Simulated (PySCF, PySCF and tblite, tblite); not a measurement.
# C9H10O: conformers and averaged spectra, part 3 of 4

PySCF and tblite. Atoms count from 0. The steps go on from the part before.

### Step 14. Shieldings, conformer 3: WP04/pcSseg-1 in chloroform

Job settings and geometry (Å):

```
{"job": {"xc": "WP04", "basis": "pcSseg-1", "solvent": "chloroform", "kind": "nmr", "pop": false}, "charge": 0, "multiplicity": 1}
C     -3.962995     0.247932     0.317878
C     -2.988069     0.594115    -0.521090
C     -1.761466    -0.218824    -0.768258
O     -0.639489     0.625889    -0.675451
C      0.583755     0.119549    -0.938441
C      1.651828     1.026017    -0.878449
C      2.946550     0.595923    -1.133525
C      3.202445    -0.740893    -1.451620
C      2.141223    -1.637882    -1.508482
C      0.832409    -1.220797    -1.254504
H     -3.902478    -0.663461     0.921344
H     -4.861668     0.859709     0.430990
H     -3.062612     1.517000    -1.108085
H     -1.808184    -0.665559    -1.782292
H     -1.692249    -1.050697    -0.043440
H      1.431758     2.065941    -0.629046
H      3.769128     1.314048    -1.084391
H      4.221931    -1.076818    -1.651674
H      2.324487    -2.686726    -1.754385
H      0.020431    -1.946325    -1.303771
```

Output:

```text
coarse grid: 17064 points
cycle   1  E = -434.0221916260  dE =  1.366e+00  |g| = 9.168e-01  |ddm| = 4.371e+00
cycle   2  E = -433.8808569550  dE =  1.413e-01  |g| = 1.263e+00  |ddm| = 1.916e+00
cycle   3  E = -434.1895454407  dE = -3.087e-01  |g| = 2.380e-01  |ddm| = 1.266e+00
cycle   4  E = -434.2004236710  dE = -1.088e-02  |g| = 4.826e-02  |ddm| = 2.002e-01
cycle   5  E = -434.2008432831  dE = -4.196e-04  |g| = 2.289e-02  |ddm| = 5.015e-02
cycle   6  E = -434.2009672751  dE = -1.240e-04  |g| = 7.423e-03  |ddm| = 2.571e-02
cycle   7  E = -434.2009809601  dE = -1.369e-05  |g| = 2.368e-03  |ddm| = 7.430e-03
cycle   8  E = -434.2009823597  dE = -1.400e-06  |g| = 3.577e-04  |ddm| = 1.889e-03
final grid: 165800 points
cycle   9  E = -434.3079216081  dE = -8.259e-05  |g| = 1.098e-02  |ddm| = 7.081e-02
cycle  10  E = -434.3078923186  dE =  2.929e-05  |g| = 1.666e-02  |ddm| = 1.971e-02
cycle  11  E = -434.3079472680  dE = -5.495e-05  |g| = 2.764e-03  |ddm| = 1.296e-02
cycle  12  E = -434.3079489390  dE = -1.671e-06  |g| = 2.796e-04  |ddm| = 2.764e-03
cycle  13  E = -434.3079489422  dE = -3.166e-09  |g| = 2.486e-04  |ddm| = 4.136e-04
cycle  14  E = -434.3079489585  dE = -1.634e-08  |g| = 4.217e-05  |ddm| = 2.247e-04
cycle  15  E = -434.3079489589  dE = -3.924e-10  |g| = 1.697e-05  |ddm| = 4.158e-05
converged SCF energy = -434.3079489589

GIAO shielding tensors (ppm)
atom      isotropic    diamagn.    paramagn.     s11        s22        s33       span
  0 C       48.281     254.058    -205.777    -65.810     61.956    148.698    214.508
  1 C       30.464     254.473    -224.009    -89.716     40.827    140.279    229.994
  2 C      100.992     249.093    -148.101     80.907     89.958    132.111     51.204
  3 O      198.021     406.782    -208.761    119.066    230.789    244.209    125.142
  4 C        7.636     254.449    -246.814    -76.739     -2.616    102.262    179.000
  5 C       50.096     254.643    -204.547    -39.452     38.651    151.089    190.542
  6 C       37.805     253.726    -215.921    -72.283     24.474    161.223    233.506
  7 C       47.122     254.314    -207.192    -59.761     37.037    164.090    223.851
  8 C       37.464     253.774    -216.310    -73.962     25.090    161.263    235.226
  9 C       57.884     258.995    -201.111    -32.223     40.842    165.034    197.257
 10 H       26.129      31.827      -5.698     23.038     25.359     29.990      6.952
 11 H       26.209      25.632       0.577     23.713     25.334     29.580      5.866
 12 H       25.426      29.763      -4.337     23.612     24.193     28.473      4.861
 13 H       27.166      30.804      -3.638     23.459     27.452     30.587      7.127
 14 H       27.407      36.182      -8.776     23.167     27.351     31.703      8.536
 15 H       24.682      33.784      -9.102     20.752     24.395     28.899      8.147
 16 H       24.362      29.082      -4.720     21.042     24.871     27.174      6.133
 17 H       24.690      27.800      -3.110     21.504     25.456     27.110      5.606
 18 H       24.346      29.540      -5.194     20.977     24.578     27.483      6.506
 19 H       24.942      35.266     -10.324     20.448     24.275     30.102      9.653
```

Run time: 31 s. Hardware: 1 thread of Arm Neoverse V2, shared host; peak memory 1.3 GiB.

This run: HOMO -7.65 eV, LUMO -2.34 eV; dipole 1.70 D.

### Step 15. Single-point energy, conformer 3: CAM-B3LYP/def2-SVPD in chloroform

Changed since step 14:

```diff
@@ -1,2 +1,2 @@
-{"job": {"xc": "WP04", "basis": "pcSseg-1", "solvent": "chloroform", "kind": "nmr", "pop": false}, "charge": 0, "multiplicity": 1}
+{"job": {"xc": "CAM-B3LYP", "basis": "def2-SVPD", "solvent": "chloroform", "kind": "sp"}, "charge": 0, "multiplicity": 1}
 C     -3.962995     0.247932     0.317878
```

Output:

```text
coarse grid: 17064 points
cycle   1  E = -423.4946907268  dE =  1.795e+00  |g| = 5.425e-01  |ddm| = 1.744e+01
cycle   2  E = -423.4998280611  dE = -5.137e-03  |g| = 5.799e-01  |ddm| = 2.950e+00
cycle   3  E = -423.5600794096  dE = -6.025e-02  |g| = 7.860e-02  |ddm| = 1.040e+00
cycle   4  E = -423.5610581731  dE = -9.788e-04  |g| = 3.716e-02  |ddm| = 4.052e-01
cycle   5  E = -423.5613794716  dE = -3.213e-04  |g| = 6.827e-03  |ddm| = 2.142e-01
cycle   6  E = -423.5613900998  dE = -1.063e-05  |g| = 2.349e-03  |ddm| = 2.813e-02
cycle   7  E = -423.5613916244  dE = -1.525e-06  |g| = 4.935e-04  |ddm| = 1.123e-02
final grid: 165800 points
cycle   8  E = -423.6548210660  dE = -4.888e-05  |g| = 3.573e-03  |ddm| = 2.049e-01
cycle   9  E = -423.6548219227  dE = -8.567e-07  |g| = 3.411e-03  |ddm| = 3.499e-02
cycle  10  E = -423.6548244176  dE = -2.495e-06  |g| = 6.388e-04  |ddm| = 1.897e-02
cycle  11  E = -423.6548244905  dE = -7.284e-08  |g| = 1.843e-04  |ddm| = 1.549e-03
cycle  12  E = -423.6548244987  dE = -8.186e-09  |g| = 2.884e-05  |ddm| = 9.952e-04
cycle  13  E = -423.6548244989  dE = -2.369e-10  |g| = 1.365e-05  |ddm| = 1.586e-04
converged SCF energy = -423.6548244989
```

It took 29 s on 1 thread of Arm Neoverse V2, shared host; peak memory 1.4 GiB.

This run: HOMO -7.71 eV, LUMO 0.75 eV; dipole 1.60 D.

### Step 16. Shieldings, conformer 4: WP04/pcSseg-1 in chloroform

Job settings and geometry (Å):

```
{"job": {"xc": "WP04", "basis": "pcSseg-1", "solvent": "chloroform", "kind": "nmr", "pop": false}, "charge": 0, "multiplicity": 1}
C     -3.680792     0.155978    -0.786894
C     -2.366818    -0.017880    -0.650151
C     -1.734994    -0.731362     0.505140
O     -0.713702     0.022087     1.120607
C      0.524527     0.051444     0.581627
C      1.474077     0.812826     1.278205
C      2.780339     0.895834     0.816032
C      3.167174     0.225348    -0.347255
C      2.222879    -0.525824    -1.038862
C      0.904464    -0.618177    -0.587618
H     -4.387034    -0.206127    -0.032087
H     -4.103434     0.662616    -1.657810
H     -1.684190     0.365869    -1.417450
H     -1.342402    -1.717394     0.192360
H     -2.483947    -0.916139     1.288829
H      1.153786     1.327225     2.186162
H      3.508260     1.491761     1.372228
H      4.194983     0.292333    -0.709508
H      2.506612    -1.053081    -1.953036
H      0.187155    -1.208956    -1.158221
```

Output:

```text
coarse grid: 17064 points
cycle   1  E = -434.0221837591  dE =  1.362e+00  |g| = 9.166e-01  |ddm| = 4.380e+00
cycle   2  E = -433.8845124956  dE =  1.377e-01  |g| = 1.256e+00  |ddm| = 1.855e+00
cycle   3  E = -434.1887562722  dE = -3.042e-01  |g| = 2.429e-01  |ddm| = 1.197e+00
cycle   4  E = -434.2001234455  dE = -1.137e-02  |g| = 4.724e-02  |ddm| = 2.037e-01
cycle   5  E = -434.2005375997  dE = -4.142e-04  |g| = 2.137e-02  |ddm| = 4.895e-02
cycle   6  E = -434.2006407815  dE = -1.032e-04  |g| = 7.702e-03  |ddm| = 2.504e-02
cycle   7  E = -434.2006555142  dE = -1.473e-05  |g| = 2.381e-03  |ddm| = 8.155e-03
cycle   8  E = -434.2006569546  dE = -1.440e-06  |g| = 3.955e-04  |ddm| = 1.991e-03
final grid: 165800 points
cycle   9  E = -434.3057572227  dE = -7.146e-05  |g| = 1.096e-02  |ddm| = 5.781e-02
cycle  10  E = -434.3057249689  dE =  3.225e-05  |g| = 1.706e-02  |ddm| = 2.001e-02
cycle  11  E = -434.3057826785  dE = -5.771e-05  |g| = 2.762e-03  |ddm| = 1.347e-02
cycle  12  E = -434.3057843545  dE = -1.676e-06  |g| = 2.737e-04  |ddm| = 2.666e-03
cycle  13  E = -434.3057843562  dE = -1.711e-09  |g| = 2.542e-04  |ddm| = 4.363e-04
cycle  14  E = -434.3057843733  dE = -1.709e-08  |g| = 3.995e-05  |ddm| = 2.277e-04
cycle  15  E = -434.3057843737  dE = -3.297e-10  |g| = 1.800e-05  |ddm| = 4.035e-05
converged SCF energy = -434.3057843737

GIAO shielding tensors (ppm)
atom      isotropic    diamagn.    paramagn.     s11        s22        s33       span
  0 C       47.702     252.384    -204.681    -67.567     62.195    148.480    216.047
  1 C       32.671     259.480    -226.809    -92.486     41.269    149.230    241.716
  2 C      101.839     247.199    -145.360     72.434     95.868    137.216     64.781
  3 O      194.817     403.662    -208.845    122.473    208.420    253.558    131.085
  4 C        7.912     255.370    -247.458    -78.398     -0.235    102.370    180.768
  5 C       49.705     254.247    -204.542    -40.223     38.503    150.836    191.059
  6 C       37.459     253.666    -216.207    -72.789     24.072    161.095    233.884
  7 C       47.385     254.480    -207.095    -58.903     36.998    164.061    222.964
  8 C       37.678     253.940    -216.262    -73.630     25.300    161.363    234.993
  9 C       57.634     260.443    -202.809    -31.454     37.916    166.440    197.893
 10 H       26.175      28.819      -2.644     22.760     25.643     30.122      7.362
 11 H       26.218      28.265      -2.047     23.215     25.451     29.989      6.774
 12 H       25.425      35.030      -9.606     21.358     23.748     31.167      9.809
 13 H       26.829      32.057      -5.228     24.234     26.347     29.905      5.671
 14 H       27.251      30.522      -3.272     23.066     27.070     31.616      8.549
 15 H       24.708      32.454      -7.746     20.843     24.411     28.871      8.028
 16 H       24.360      28.623      -4.263     21.102     24.868     27.110      6.007
 17 H       24.710      28.435      -3.725     21.569     25.480     27.081      5.512
 18 H       24.377      30.658      -6.281     21.047     24.546     27.536      6.489
 19 H       24.884      36.086     -11.202     20.731     23.859     30.062      9.331
```

Run time: 32 s. Hardware: 1 thread of Arm Neoverse V2, shared host; peak memory 1.3 GiB.

This run: HOMO -7.62 eV, LUMO -2.34 eV; dipole 1.72 D.

### Step 17. Single-point energy, conformer 4: CAM-B3LYP/def2-SVPD in chloroform

Changed since step 16:

```diff
@@ -1,2 +1,2 @@
-{"job": {"xc": "WP04", "basis": "pcSseg-1", "solvent": "chloroform", "kind": "nmr", "pop": false}, "charge": 0, "multiplicity": 1}
+{"job": {"xc": "CAM-B3LYP", "basis": "def2-SVPD", "solvent": "chloroform", "kind": "sp"}, "charge": 0, "multiplicity": 1}
 C     -3.680792     0.155978    -0.786894
```

Output:

```text
coarse grid: 17064 points
cycle   1  E = -423.4936842084  dE =  1.791e+00  |g| = 5.447e-01  |ddm| = 2.128e+01
cycle   2  E = -423.4986965769  dE = -5.012e-03  |g| = 5.818e-01  |ddm| = 3.304e+00
cycle   3  E = -423.5593503299  dE = -6.065e-02  |g| = 8.025e-02  |ddm| = 1.038e+00
cycle   4  E = -423.5603993723  dE = -1.049e-03  |g| = 3.656e-02  |ddm| = 4.179e-01
cycle   5  E = -423.5607105755  dE = -3.112e-04  |g| = 6.874e-03  |ddm| = 2.246e-01
cycle   6  E = -423.5607211289  dE = -1.055e-05  |g| = 2.481e-03  |ddm| = 3.441e-02
cycle   7  E = -423.5607227904  dE = -1.662e-06  |g| = 5.235e-04  |ddm| = 1.256e-02
final grid: 165800 points
cycle   8  E = -423.6530210073  dE = -4.752e-05  |g| = 3.572e-03  |ddm| = 1.969e-01
cycle   9  E = -423.6530217578  dE = -7.505e-07  |g| = 3.477e-03  |ddm| = 5.281e-02
cycle  10  E = -423.6530243428  dE = -2.585e-06  |g| = 6.439e-04  |ddm| = 1.958e-02
cycle  11  E = -423.6530244174  dE = -7.459e-08  |g| = 1.757e-04  |ddm| = 1.513e-03
cycle  12  E = -423.6530244250  dE = -7.605e-09  |g| = 2.601e-05  |ddm| = 1.657e-03
cycle  13  E = -423.6530244252  dE = -1.928e-10  |g| = 1.391e-05  |ddm| = 1.563e-04
converged SCF energy = -423.6530244252
```

Run time: 28 s. Hardware: 1 thread of Arm Neoverse V2, shared host; peak memory 1.5 GiB.

Key values: HOMO -7.68 eV, LUMO 0.74 eV; dipole 1.64 D.

### Step 18. Shieldings, conformer 5: WP04/pcSseg-1 in chloroform

Job settings and geometry (Å):

```
{"job": {"xc": "WP04", "basis": "pcSseg-1", "solvent": "chloroform", "kind": "nmr", "pop": false}, "charge": 0, "multiplicity": 1}
C      3.675430     0.693641     0.122901
C      3.098181    -0.237570    -0.633545
C      1.645541    -0.578323    -0.618245
O      0.967731     0.227629     0.302648
C     -0.366049     0.084620     0.450547
C     -0.977534     0.936800     1.380864
C     -2.346286     0.863628     1.598403
C     -3.129783    -0.056177     0.896114
C     -2.519356    -0.901268    -0.024417
C     -1.143185    -0.840435    -0.254859
H      3.087826     1.282651     0.831198
H      4.747970     0.889275     0.054771
H      3.694570    -0.825464    -1.341413
H      1.518930    -1.650978    -0.366504
H      1.224644    -0.446313    -1.635684
H     -0.350299     1.649245     1.919517
H     -2.809729     1.534416     2.326178
H     -4.206475    -0.111105     1.068608
H     -3.117346    -1.627498    -0.580529
H     -0.691351    -1.515771    -0.981723
```

Output:

```text
coarse grid: 17064 points
cycle   1  E = -434.0189409951  dE =  1.386e+00  |g| = 9.264e-01  |ddm| = 4.375e+00
cycle   2  E = -433.8619632237  dE =  1.570e-01  |g| = 1.295e+00  |ddm| = 1.900e+00
cycle   3  E = -434.1902081389  dE = -3.282e-01  |g| = 2.403e-01  |ddm| = 1.247e+00
cycle   4  E = -434.2013894637  dE = -1.118e-02  |g| = 4.963e-02  |ddm| = 2.007e-01
cycle   5  E = -434.2018595417  dE = -4.701e-04  |g| = 2.117e-02  |ddm| = 4.960e-02
cycle   6  E = -434.2019584367  dE = -9.890e-05  |g| = 7.463e-03  |ddm| = 2.381e-02
cycle   7  E = -434.2019724324  dE = -1.400e-05  |g| = 2.209e-03  |ddm| = 7.904e-03
cycle   8  E = -434.2019737013  dE = -1.269e-06  |g| = 3.878e-04  |ddm| = 1.960e-03
final grid: 165800 points
cycle   9  E = -434.3077627680  dE = -7.572e-05  |g| = 1.062e-02  |ddm| = 6.302e-02
cycle  10  E = -434.3077383163  dE =  2.445e-05  |g| = 1.557e-02  |ddm| = 1.924e-02
cycle  11  E = -434.3077875956  dE = -4.928e-05  |g| = 2.768e-03  |ddm| = 1.211e-02
cycle  12  E = -434.3077892507  dE = -1.655e-06  |g| = 2.426e-04  |ddm| = 2.603e-03
cycle  13  E = -434.3077892540  dE = -3.284e-09  |g| = 2.091e-04  |ddm| = 3.625e-04
cycle  14  E = -434.3077892652  dE = -1.115e-08  |g| = 4.416e-05  |ddm| = 1.951e-04
cycle  15  E = -434.3077892656  dE = -4.426e-10  |g| = 1.349e-05  |ddm| = 4.300e-05
converged SCF energy = -434.3077892656

GIAO shielding tensors (ppm)
atom      isotropic    diamagn.    paramagn.     s11        s22        s33       span
  0 C       52.865     254.925    -202.061    -63.492     60.647    161.439    224.930
  1 C       32.180     256.920    -224.740    -88.694     47.448    137.787    226.481
  2 C      103.973     250.117    -146.144     87.039     89.754    135.126     48.087
  3 O      206.560     406.240    -199.680    120.523    244.034    255.124    134.600
  4 C        7.988     255.192    -247.204    -76.768     -0.942    101.674    178.441
  5 C       50.352     254.835    -204.482    -39.131     38.693    151.495    190.626
  6 C       37.705     253.983    -216.279    -72.511     24.418    161.208    233.719
  7 C       47.013     254.465    -207.451    -59.823     36.851    164.012    223.835
  8 C       37.431     254.029    -216.597    -73.888     24.969    161.213    235.101
  9 C       57.594     259.323    -201.729    -32.205     40.647    164.339    196.544
 10 H       25.756      34.379      -8.623     23.237     23.572     30.460      7.223
 11 H       26.196      25.042       1.154     24.021     25.261     29.306      5.285
 12 H       25.648      27.384      -1.736     23.847     25.271     27.827      3.980
 13 H       27.209      32.687      -5.479     22.824     27.215     31.587      8.763
 14 H       27.233      33.762      -6.529     22.818     27.305     31.575      8.757
 15 H       24.612      33.558      -8.947     20.543     24.399     28.893      8.350
 16 H       24.340      29.085      -4.745     20.996     24.827     27.196      6.200
 17 H       24.680      28.300      -3.619     21.471     25.452     27.118      5.647
 18 H       24.338      30.174      -5.836     20.922     24.631     27.462      6.540
 19 H       24.953      35.639     -10.686     20.305     24.473     30.080      9.775
```

Wall time 32 s (1 thread of Arm Neoverse V2, shared host); peak memory 1.2 GiB.

In short: HOMO -7.67 eV, LUMO -2.34 eV; dipole 1.69 D.

### Step 19. Single-point energy, conformer 5: CAM-B3LYP/def2-SVPD in chloroform

Changed since step 18:

```diff
@@ -1,2 +1,2 @@
-{"job": {"xc": "WP04", "basis": "pcSseg-1", "solvent": "chloroform", "kind": "nmr", "pop": false}, "charge": 0, "multiplicity": 1}
+{"job": {"xc": "CAM-B3LYP", "basis": "def2-SVPD", "solvent": "chloroform", "kind": "sp"}, "charge": 0, "multiplicity": 1}
 C      3.675430     0.693641     0.122901
```

Output:

```text
coarse grid: 17064 points
cycle   1  E = -423.4928952798  dE =  1.817e+00  |g| = 5.524e-01  |ddm| = 1.938e+01
cycle   2  E = -423.4963585178  dE = -3.463e-03  |g| = 5.960e-01  |ddm| = 3.122e+00
cycle   3  E = -423.5611454551  dE = -6.479e-02  |g| = 7.814e-02  |ddm| = 1.145e+00
cycle   4  E = -423.5621144782  dE = -9.690e-04  |g| = 3.735e-02  |ddm| = 3.954e-01
cycle   5  E = -423.5624386178  dE = -3.241e-04  |g| = 6.488e-03  |ddm| = 2.192e-01
cycle   6  E = -423.5624480718  dE = -9.454e-06  |g| = 2.312e-03  |ddm| = 2.653e-02
final grid: 165800 points
cycle   7  E = -423.6551911892  dE = -4.475e-05  |g| = 4.506e-03  |ddm| = 2.182e-01
cycle   8  E = -423.6551899266  dE =  1.263e-06  |g| = 5.241e-03  |ddm| = 3.619e-02
cycle   9  E = -423.6551962282  dE = -6.302e-06  |g| = 5.317e-04  |ddm| = 1.947e-02
cycle  10  E = -423.6551962872  dE = -5.906e-08  |g| = 1.829e-04  |ddm| = 2.314e-03
cycle  11  E = -423.6551962946  dE = -7.390e-09  |g| = 5.799e-05  |ddm| = 9.401e-04
cycle  12  E = -423.6551962954  dE = -8.282e-10  |g| = 1.424e-05  |ddm| = 2.162e-04
converged SCF energy = -423.6551962954
```

Wall time 28 s (1 thread of Arm Neoverse V2, shared host); peak memory 1.5 GiB.

This run: HOMO -7.73 eV, LUMO 0.74 eV; dipole 1.67 D.

### Step 20. Couplings, conformer 1: B3LYP/pcSseg-1+pcJ-1

Job settings and geometry (Å):

```
{"job": {"xc": "B3LYP", "basis": {"default": "pcSseg-1", "H": "pcJ-1"}, "nuclei": ["H", "F", "P", "Si", "B"], "kind": "j"}, "charge": 0, "multiplicity": 1}
C      3.055803     1.181859     0.133571
C      2.497814    -0.026110     0.062827
C      1.764293    -0.558596    -1.130815
O      0.631820    -1.324168    -0.795019
C     -0.485660    -0.712013    -0.338876
C     -1.552316    -1.559825    -0.010278
C     -2.750771    -1.030062     0.449428
C     -2.908812     0.350562     0.589785
C     -1.846566     1.188662     0.265279
C     -0.634315     0.671600    -0.196400
H      2.971483     1.901989    -0.688148
H      3.624103     1.497966     1.011543
H      2.589120    -0.729151     0.899887
H      2.417495    -1.261663    -1.672766
H      1.505593     0.254272    -1.834625
H     -1.410319    -2.635477    -0.129125
H     -3.573880    -1.703984     0.700655
H     -3.851559     0.766071     0.951831
H     -1.951684     2.270757     0.374096
H      0.186898     1.349792    -0.424300
```

Output:

```text
coarse grid: 17064 points
cycle   1  E = -423.9560784685  dE =  1.481e+00  |g| = 6.483e-01  |ddm| = 4.048e+00
cycle   2  E = -423.9065565417  dE =  4.952e-02  |g| = 8.420e-01  |ddm| = 1.331e+00
cycle   3  E = -424.0446576568  dE = -1.381e-01  |g| = 1.311e-01  |ddm| = 8.061e-01
cycle   4  E = -424.0477393434  dE = -3.082e-03  |g| = 4.114e-02  |ddm| = 1.249e-01
cycle   5  E = -424.0481004677  dE = -3.611e-04  |g| = 1.098e-02  |ddm| = 4.356e-02
cycle   6  E = -424.0481240230  dE = -2.356e-05  |g| = 5.412e-03  |ddm| = 1.510e-02
cycle   7  E = -424.0481318025  dE = -7.779e-06  |g| = 1.288e-03  |ddm| = 5.939e-03
final grid: 165800 points
cycle   8  E = -424.1399456975  dE = -5.623e-05  |g| = 7.067e-03  |ddm| = 4.175e-02
cycle   9  E = -424.1399354052  dE =  1.029e-05  |g| = 9.973e-03  |ddm| = 1.308e-02
cycle  10  E = -424.1399572610  dE = -2.186e-05  |g| = 1.547e-03  |ddm| = 8.147e-03
cycle  11  E = -424.1399577571  dE = -4.960e-07  |g| = 1.793e-04  |ddm| = 1.393e-03
cycle  12  E = -424.1399577630  dE = -5.989e-09  |g| = 7.410e-05  |ddm| = 2.187e-04
cycle  13  E = -424.1399577639  dE = -8.947e-10  |g| = 4.707e-05  |ddm| = 1.104e-04
cycle  14  E = -424.1399577645  dE = -5.613e-10  |g| = 4.772e-06  |ddm| = 4.376e-05
converged SCF energy = -424.1399577645

Indirect spin-spin couplings (Hz)
  i      j    bonds     total        FC       PSO       DSO        SD
 10 H   11 H    2      1.313     1.446     3.231    -3.364         -
 10 H   12 H    3     18.487    19.376     2.206    -3.095         -
 10 H   13 H    4     -3.464    -3.310     0.560    -0.714         -
 10 H   14 H    4     -0.753    -0.973    -1.431     1.651         -
 10 H   19 H    7      0.170    -0.116    -1.512     1.799         -
 11 H   12 H    3     11.823    12.257     0.106    -0.541         -
 11 H   13 H    4     -3.552    -3.280     1.217    -1.488         -
 11 H   14 H    4     -1.270    -0.968     1.216    -1.518         -
 12 H   13 H    3      3.144     3.232     0.721    -0.809         -
 12 H   14 H    3     10.605    11.009     2.234    -2.638         -
 12 H   19 H    6      0.158     0.197     0.203    -0.242         -
 13 H   14 H    2    -16.493   -16.433     1.637    -1.698         -
 13 H   17 H    7     -0.174    -0.001     0.818    -0.991         -
 13 H   19 H    5     -0.265    -0.107     0.962    -1.120         -
 14 H   15 H    5     -0.270    -0.086     0.948    -1.132         -
 14 H   16 H    6     -0.170     0.003     0.764    -0.937         -
 14 H   17 H    7     -0.263    -0.113     0.618    -0.768         -
 15 H   16 H    3      9.276     9.495     0.111    -0.330         -
 15 H   17 H    4      0.674     0.988     1.459    -1.773         -
 15 H   18 H    5      0.196     0.520     1.472    -1.796         -
 15 H   19 H    4      2.405     2.721     1.545    -1.861         -
 16 H   17 H    3      8.073     8.301     0.200    -0.427         -
 16 H   18 H    4      1.224     1.542     1.498    -1.817         -
 16 H   19 H    5      0.195     0.514     1.409    -1.727         -
 17 H   18 H    3      8.244     8.482     0.168    -0.406         -
 17 H   19 H    4      0.506     0.801     1.370    -1.665         -
 18 H   19 H    3      9.398     9.567    -0.149    -0.019         -
```

It took 56 s on 1 thread of Arm Neoverse V2, shared host; peak memory 1.3 GiB.

This run: HOMO -6.17 eV, LUMO -0.51 eV; dipole 1.41 D.

[end of part 3 of 4]
